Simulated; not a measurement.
# CuH3O2: ladder of basis sets in Python

How does the energy of CuH3O2 converge with the basis? Wanted for CuH3O2: a ladder of basis sets.

Program: an electronic-structure code through its Python package. The levels of theory stand in the script. These are calculated values, not measurements.

**1. The system**

Bond lengths: O1–Cu2 2.244 Å, Cu2–O3 1.800 Å, O1–H4 1.051 Å, O3–H5 0.993 Å, O3–H6 0.985 Å. Angles: O1–Cu2–O3 106.5°, Cu2–O1–H4 100.2°, Cu2–O3–H5 83.7°, Cu2–O3–H6 112.5°, H5–O3–H6 107.0°.

No structure file is read: the coordinates are typed or built in the script.

**2. Script**

run_basis.py reads:

```python
import dft as az

GEOMETRY = '''
O    -1.76360   -0.66860   -0.39040
Cu    0.30660   -1.26130    0.24020
O     1.21340    0.26770    0.52220
H    -1.57080    0.28530   -0.78760
H     1.22360    0.31540   -0.47000
H     0.63290    0.99750    0.83940
'''


def main() -> None:
    cuh3o2 = az.Crystal.molecule()
    for line in GEOMETRY.strip().splitlines():
        symbol, *xyz = line.split()
        cuh3o2 = cuh3o2.atom(symbol, [float(v) for v in xyz])

    calculation = cuh3o2.calculation().functional('HF')

    energies = {}
    for basis in ['STO-3G', '6-31G', '6-31G*', 'def2-SVP', 'def2-SVPD', 'def2-TZVP', 'def2-TZVPP']:
        data = calculation.basis(gaussian=basis).run().report
        size = data['n_frozen'] + data['n_occupied'][0] + data['n_virtual'][0]
        energies[basis] = (data['reference_energy_ev'] / 27.211386246, data['free_energy_ev'] / 27.211386246)
        print(f'{basis:14s} {size:4d} orbitals  reference {energies[basis][0]:14.6f} Ha  total {energies[basis][1]:14.6f} Ha')

    last = energies['def2-TZVPP'][1]
    for basis, (_, total) in energies.items():
        print(f'{basis:14s} lies {27.211386 * (total - last):9.4f} eV above def2-TZVPP')


if __name__ == '__main__':
    main()
```

**3. The calls as engine input**

The package turns the script's settings into the engine's input (first run):

```yaml
crystal:
  periodic: [false, false, false]
  atoms:
    - { symbol: O, position_ang: [-1.7636, -0.6686, -0.3904] }
    - { symbol: Cu, position_ang: [0.3066, -1.2613, 0.2402] }
    - { symbol: O, position_ang: [1.2134, 0.2677, 0.5222] }
    - { symbol: H, position_ang: [-1.5708, 0.2853, -0.7876] }
    - { symbol: H, position_ang: [1.2236, 0.3154, -0.47] }
    - { symbol: H, position_ang: [0.6329, 0.9975, 0.8394] }
basis:
  gaussian:
    orbitals: STO-3G
hamiltonian:
  xc: hf
```

**4. Launch**

Launch:

```bash
$ python run_basis.py
```

The log of the run:

```text
STO-3G           31 orbitals  reference   -1769.638267 Ha  total   -1769.638267 Ha
6-31G            53 orbitals  reference   -1789.958746 Ha  total   -1789.958746 Ha
6-31G*           72 orbitals  reference   -1790.002942 Ha  total   -1790.002942 Ha
def2-SVP         74 orbitals  reference   -1789.970457 Ha  total   -1789.970457 Ha
def2-SVPD       104 orbitals  reference   -1790.006399 Ha  total   -1790.006399 Ha
def2-TZVP       125 orbitals  reference   -1790.397384 Ha  total   -1790.397384 Ha
def2-TZVPP      168 orbitals  reference   -1790.403654 Ha  total   -1790.403654 Ha
STO-3G         lies  565.0549 eV above def2-TZVPP
6-31G          lies   12.1066 eV above def2-TZVPP
6-31G*         lies   10.9039 eV above def2-TZVPP
def2-SVP       lies   11.7879 eV above def2-TZVPP
def2-SVPD      lies   10.8099 eV above def2-TZVPP
def2-TZVP      lies    0.1706 eV above def2-TZVPP
def2-TZVPP     lies    0.0000 eV above def2-TZVPP
```

Run time: 8 s. Hardware: 1 thread of Arm Neoverse V1, shared host; peak memory 0.32 GiB.

**5. Inputs of later runs**

The engine's inputs for some of the other runs:

Run 2, against run 1:

```diff
@@ -12 +12 @@
-    orbitals: STO-3G
+    orbitals: "6-31G"
```

Run 3, against run 1:

```diff
@@ -12 +12 @@
-    orbitals: STO-3G
+    orbitals: "6-31G*"
```

Run 6, against run 1:

```diff
@@ -12 +12 @@
-    orbitals: STO-3G
+    orbitals: def2-TZVP
```

**6. The engine's runs**

One row for each of the 7 runs:

| run | basis | energy (eV) | SCF cycles | CPU time (s) |
| --- | --- | --- | --- | --- |
| 1 | STO-3G | -48154.3104 | 364 | 1.1 |
| 2 | 6-31G | -48707.2588 | 42 | 0.57 |
| 3 | 6-31G* | -48708.4614 | 44 | 1 |
| 4 | def2-SVP | -48707.5775 | 36 | 0.87 |
| 5 | def2-SVPD | -48708.5555 | 22 | 0.91 |
| 6 | def2-TZVP | -48719.1947 | 14 | 1.1 |
| 7 | def2-TZVPP | -48719.3654 | 14 | 1.9 |

**7. What came out**

| quantity | value |
| --- | --- |
| runs compared | 7 |
| change of the total from set to set | -552.948, -1.203, +0.884, -0.978, -10.639, -0.171 eV |

Against STO-3G: 6-31G -20320.5 mHa, 6-31G* -20364.7 mHa, def2-SVP -20332.2 mHa, def2-SVPD -20368.1 mHa, def2-TZVP -20759.1 mHa and def2-TZVPP -20765.4 mHa. Caveats:
- These settings explore the input space; basis and method may be short of convergence.
- The geometry is a force-field or estimated start, not a minimum of this method, and the last set is no limit.
- Totals across families of basis sets mostly measure their core functions.
